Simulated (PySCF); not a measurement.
# C₅H₅F₃N−: runs on many settings

Which settings matter for C₅H₅F₃N− (`C[C-](C#N)CC(F)(F)F`)?

Programs: PySCF 2.14.0, with density-fitted response routines of our own. Each step states its level of theory. These are calculated values for one molecule, in the gas phase or a continuum, unless marked as measured. Atoms count from 0, in the outputs and in this text.

## (1) Starting geometry

14 atoms, charge -1, multiplicity 1; geometry from: GFN2-xTB.

Bonds of the start (Å): C0–C1 1.51, C1–C2 1.36, C2–N3 1.17, C1–C4 1.49, C4–C5 1.53, C5–F6 1.34, C5–F7 1.38, C5–F8 1.35, C0–H9 1.10, C0–H10 1.09, C0–H11 1.10, C4–H12 1.09, C4–H13 1.10.

## (2) Shielding tensors: PBE0/ANO-RCC-VDZP in tetrahydrofuran

Job settings and geometry (Å):

```
{"job": {"kind": "nmr", "xc": "PBE0", "basis": "ANO-RCC-VDZP", "solvent": "tetrahydrofuran", "pop": false, "grid": 1}, "charge": -1, "multiplicity": 1}
C     -1.570930    -0.645367    -0.363901
C     -0.717857     0.267375     0.477069
C     -1.072096     1.564910     0.667948
N     -1.420515     2.650158     0.940107
C      0.698028    -0.143859     0.719414
C      1.624113    -0.086020    -0.500275
F      1.693952     1.110686    -1.100324
F      2.928552    -0.388596    -0.178791
F      1.318346    -0.972094    -1.471507
H     -1.512294    -1.678562     0.004285
H     -2.613635    -0.328206    -0.313888
H     -1.289325    -0.672561    -1.430888
H      1.163116     0.509562     1.464032
H      0.769866    -1.187899     1.064552
```

Level: GIAO PBE0/ANO-RCC-VDZP NMR shielding, non-relativistic, IEF-PCM tetrahydrofuran.

Launch:

```console
$ OMP_NUM_THREADS=1 python probes_run.py task.json out
```

This one command runs all jobs of the session in turn.

What it wrote:

```text
final grid: 59280 points
cycle   1  E = -547.3057027508  dE =  1.226e+00  |g| = 9.723e-01  |ddm| = 5.315e+00
cycle   2  E = -547.1187055574  dE =  1.870e-01  |g| = 1.442e+00  |ddm| = 2.223e+00
cycle   3  E = -547.4943683142  dE = -3.757e-01  |g| = 1.603e-01  |ddm| = 1.232e+00
cycle   4  E = -547.4993508598  dE = -4.983e-03  |g| = 8.313e-02  |ddm| = 2.553e-01
cycle   5  E = -547.5007888754  dE = -1.438e-03  |g| = 2.586e-02  |ddm| = 9.882e-02
cycle   6  E = -547.5009330428  dE = -1.442e-04  |g| = 4.065e-03  |ddm| = 2.834e-02
cycle   7  E = -547.5009362215  dE = -3.179e-06  |g| = 1.395e-03  |ddm| = 4.598e-03
cycle   8  E = -547.5009366956  dE = -4.741e-07  |g| = 2.693e-04  |ddm| = 1.815e-03
cycle   9  E = -547.5009367115  dE = -1.594e-08  |g| = 1.100e-04  |ddm| = 3.765e-04
cycle  10  E = -547.5009367140  dE = -2.492e-09  |g| = 2.509e-05  |ddm| = 1.253e-04
cycle  11  E = -547.5009367140  dE = -5.014e-11  |g| = 2.206e-05  |ddm| = 4.000e-05
converged SCF energy = -547.5009367140

GIAO shielding tensors (ppm)
atom      isotropic    diamagn.    paramagn.     s11        s22        s33       span
  0 C      170.245     239.681     -69.436    157.852    163.933    188.951     31.099
  1 C      190.953     256.685     -65.732    169.717    199.843    203.300     33.583
  2 C       48.659     256.611    -207.951    -57.588    -46.244    249.810    307.399
  3 N       21.227     344.164    -322.937   -129.858     69.587    123.953    253.812
  4 C      145.774     244.490     -98.717    122.953    149.943    164.425     41.472
  5 C       46.022     242.244    -196.222     35.691     41.737     60.638     24.947
  6 F      273.175     471.896    -198.720    184.136    281.701    353.688    169.552
  7 F      250.631     468.443    -217.813    153.513    232.500    365.878    212.365
  8 F      261.776     473.297    -211.521    178.574    260.620    346.134    167.559
  9 H       30.356      30.368      -0.012     26.304     27.916     36.849     10.545
 10 H       30.097      29.427       0.670     25.827     28.205     36.259     10.432
 11 H       29.548      30.855      -1.307     24.205     28.723     35.717     11.512
 12 H       28.726      30.995      -2.269     23.751     29.398     33.030      9.279
 13 H       28.980      31.090      -2.110     23.461     29.623     33.855     10.394
```

Wall time 27 s (1 thread of Arm Neoverse V1, shared host); peak memory 0.82 GiB.

No reference compound was run at this level, so shieldings alone are listed. Atoms listed in one row are averaged.

| atoms | environment | σ (ppm) |
| --- | --- | --- |
| C5 | CF3 carbon | 46.0 |
| C2 | nitrile carbon | 48.7 |
| C4 | sp3 CH2 | 145.8 |
| C0 | methyl carbon | 170.2 |
| C1 | carbanion centre | 191.0 |
| H12, H13 | hydrogen on an sp3 CH2 | 28.85 |
| H9, H10, H11 | hydrogen on a methyl carbon | 30.00 |
| N3 | nitrile nitrogen | 21.2 |
| F6, F7, F8 | fluorine of a CF3 group | 261.9 |

## (3) Indirect couplings: BLYP/aug-cc-pVDZ

Same as in step 2 but for these lines:

```diff
@@ -1,2 +1,2 @@
-{"job": {"kind": "nmr", "xc": "PBE0", "basis": "ANO-RCC-VDZP", "solvent": "tetrahydrofuran", "pop": false, "grid": 1}, "charge": -1, "multiplicity": 1}
+{"job": {"kind": "j", "xc": "BLYP", "basis": "aug-cc-pVDZ", "scf": {"max_cycle": 94}}, "charge": -1, "multiplicity": 1}
 C     -1.570930    -0.645367    -0.363901
```

Method: BLYP/aug-cc-pVDZ indirect spin-spin coupling, non-relativistic, gas phase.

What it wrote:

```text
final grid: 128704 points
cycle   1  E = -547.5201867059  dE =  1.192e+00  |g| = 1.078e+00  |ddm| = 1.413e+01
cycle   2  E = -545.9045802423  dE =  1.616e+00  |g| = 2.463e+00  |ddm| = 4.006e+02
cycle   3  E = -547.6935387638  dE = -1.789e+00  |g| = 5.633e-01  |ddm| = 4.001e+02
cycle   4  E = -547.7702133108  dE = -7.667e-02  |g| = 1.759e-01  |ddm| = 2.267e+00
cycle   5  E = -547.7616501413  dE =  8.563e-03  |g| = 2.696e-01  |ddm| = 1.543e+00
cycle   6  E = -547.7786694412  dE = -1.702e-02  |g| = 3.610e-02  |ddm| = 9.590e-01
cycle   7  E = -547.7788643184  dE = -1.949e-04  |g| = 1.747e-02  |ddm| = 1.313e-01
cycle   8  E = -547.7789186635  dE = -5.435e-05  |g| = 3.482e-03  |ddm| = 4.138e-02
cycle   9  E = -547.7789210982  dE = -2.435e-06  |g| = 1.240e-03  |ddm| = 1.649e-02
cycle  10  E = -547.7789213718  dE = -2.737e-07  |g| = 3.559e-04  |ddm| = 6.870e-03
cycle  11  E = -547.7789213923  dE = -2.047e-08  |g| = 2.031e-04  |ddm| = 2.210e-03
cycle  12  E = -547.7789213977  dE = -5.416e-09  |g| = 1.363e-04  |ddm| = 8.269e-04
cycle  13  E = -547.7789214022  dE = -4.458e-09  |g| = 9.270e-06  |ddm| = 7.849e-04
cycle  14  E = -547.7789214022  dE = -5.912e-12  |g| = 6.097e-06  |ddm| = 3.902e-05
converged SCF energy = -547.7789214022

Indirect spin-spin couplings (Hz)
  i      j    bonds     total        FC       PSO       DSO        SD
  0 C    6 F    4      0.293     0.219     0.146    -0.052    -0.020
  0 C    8 F    4      1.620     1.988    -0.392     0.194    -0.170
  0 C    9 H    1    136.414   134.609     1.023     0.782         -
  0 C   10 H    1    133.631   131.951     0.933     0.747         -
  0 C   11 H    1    149.175   147.499     0.863     0.813         -
  0 C   12 H    3      6.772     6.938     0.217    -0.384         -
  0 C   13 H    3      1.485     1.461    -0.083     0.106         -
  1 C    6 F    3     -1.821    -0.963    -0.939     0.148    -0.066
  1 C    7 F    3     -2.698    -1.959    -1.638    -0.238     1.137
  1 C    8 F    3     -0.989    -0.225    -0.697     0.105    -0.172
  1 C    9 H    2     -3.470    -3.631     0.139     0.022         -
  1 C   10 H    2     -2.403    -2.494     0.095    -0.004         -
  1 C   11 H    2     -3.857    -4.029     0.178    -0.006         -
  1 C   12 H    2     -4.280    -4.366     0.001     0.086         -
  1 C   13 H    2     -3.378    -3.540     0.077     0.085         -
  2 C    6 F    4      0.550     0.682    -0.334     0.220    -0.018
  2 C    7 F    4     -0.644    -0.564     0.124    -0.165    -0.039
  2 C    8 F    4      0.608     0.564     0.113    -0.098     0.030
  2 C    9 H    3      5.519     5.588     0.252    -0.320         -
  2 C   10 H    3      2.608     2.555    -0.170     0.223         -
  2 C   11 H    3      0.262     0.303     0.034    -0.075         -
  2 C   12 H    3      2.715     2.645    -0.248     0.318         -
  2 C   13 H    3      5.230     5.293     0.227    -0.291         -
  3 N    6 F    5      0.243     0.034     0.179     0.006     0.024
  3 N    7 F    5     -0.678    -0.871     0.177     0.083    -0.067
  3 N    8 F    5      0.203     0.036     0.011     0.089     0.067
  3 N    9 H    4     -0.270    -0.293    -0.130     0.152         -
  3 N   11 H    4     -0.208    -0.260    -0.057     0.110         -
  3 N   13 H    4     -0.333    -0.354    -0.125     0.147         -
  4 C    6 F    2     20.119    22.943    -3.599     0.083     0.693
  4 C    7 F    2     13.325    17.482    -4.615     0.088     0.371
  4 C    8 F    2     16.427    19.396    -3.752     0.090     0.693
  4 C    9 H    3      1.919     1.900    -0.138     0.157         -
  4 C   10 H    3      7.421     7.560     0.205    -0.344         -
  4 C   11 H    3      0.201     0.244    -0.065     0.021         -
  4 C   12 H    1    136.541   134.902     0.448     1.191         -
  4 C   13 H    1    138.117   136.406     0.515     1.196         -
  5 C    6 F    1   -279.959  -253.405   -33.450     1.484     5.412
  5 C    7 F    1   -317.283  -302.131   -24.800     1.443     8.204
  5 C    8 F    1   -302.958  -280.835   -29.763     1.486     6.154
  5 C   10 H    4      0.342     0.392     0.128    -0.178         -
  5 C   11 H    4      1.765     1.723    -0.237     0.280         -
  5 C   12 H    2     -2.324    -2.508    -0.273     0.458         -
  5 C   13 H    2     -2.075    -2.268    -0.281     0.474         -
  6 F    7 F    2     60.501    74.532   -48.666    -0.059    34.694
  6 F    8 F    2     50.358    69.063   -52.139    -0.051    33.485
  6 F   10 H    5     -0.342    -0.084     0.510    -0.730    -0.038
  6 F   11 H    5      0.312     0.110    -0.068     0.377    -0.107
  6 F   12 H    3      0.470     0.427     0.098     0.179    -0.235
  6 F   13 H    3     20.991    22.351     0.392    -1.887     0.135
  7 F    8 F    2     60.493    68.559   -44.514    -0.015    36.464
  7 F    9 H    5     -1.871    -1.494     0.356    -0.680    -0.053
  7 F   10 H    5      3.531     3.920     0.796    -1.193     0.009
  7 F   11 H    5      1.861     2.385     0.411    -0.937     0.002
  7 F   12 H    3     -0.641    -0.068    -0.489     0.493    -0.576
  7 F   13 H    3     -4.011    -3.505    -0.322     0.337    -0.521
  8 F    9 H    5     -0.766    -0.500    -0.813     0.551    -0.004
  8 F   10 H    5      3.694     4.025     0.366    -0.725     0.028
  8 F   11 H    5      6.671     6.968    -2.217     1.782     0.138
  8 F   12 H    3     29.944    31.423     0.320    -1.863     0.064
  8 F   13 H    3     -0.036     0.223    -0.239     0.435    -0.455
  9 H   10 H    2    -12.422   -12.014     1.830    -2.239         -
  9 H   11 H    2    -10.510   -10.210     1.574    -1.874         -
  9 H   13 H    4      0.558     0.072    -1.250     1.737         -
 10 H   11 H    2    -11.138   -10.780     1.684    -2.042         -
 10 H   12 H    4      0.345     0.774     1.110    -1.539         -
 10 H   13 H    4      0.267     0.629     0.839    -1.201         -
 11 H   12 H    4     -0.958    -0.497     1.084    -1.545         -
 11 H   13 H    4      0.542     0.645     0.291    -0.394         -
 12 H   13 H    2    -12.191   -11.904     1.109    -1.396         -
```

Run time: 62 s. Hardware: 1 thread of Arm Neoverse V1, shared host; peak memory 0.77 GiB.

The cap on cycles was not reached: the SCF converged in 14 cycles.

This basis has no tight s functions, so the Fermi-contact terms are rough.

A choice of the couplings up to four bonds, sorted by the number of bonds, with means over like pairs; isotopes 13C, 19F, 1H, 15N:

| pair | bonds | J (Hz) | Fermi contact (Hz) |
| --- | --- | --- | --- |
| C5–F6 | 1 | -300.1 | -278.8 |
| C0–H9 | 1 | 139.7 | 138.0 |
| C4–H12 | 1 | 137.3 | 135.7 |
| F6–F7 | 2 | 57.1 | 70.7 |
| C4–F6 | 2 | 16.6 | 19.9 |
| H12–H13 | 2 | -12.2 | -11.9 |
| H9–H10 | 2 | -11.4 | -11.0 |
| C1–H12 | 2 | -3.8 | -4.0 |
| C1–H9 | 2 | -3.2 | -3.4 |
| C5–H12 | 2 | -2.2 | -2.4 |
| F6–H12 | 3 | 7.8 | 8.5 |
| C0–H12 | 3 | 4.1 | 4.2 |
| C2–H12 | 3 | 4.0 | 4.0 |
| C4–H9 | 3 | 3.2 | 3.2 |
| C2–H9 | 3 | 2.8 | 2.8 |
| C1–F6 | 3 | -1.8 | -1.0 |

The spin-dipole term was solved for some atoms only; pairs without it lack that part.

The response was solved for the nuclei of F, H alone, so couplings that need other nuclei can be missing.

Quadrupole couplings from the field gradients of the same density:

| atom | isotope | eQq/h (MHz) | η |
| --- | --- | --- | --- |
| N3 | 14N | 3.240 | 0.39 |

(Continued in part 2 of 2.)
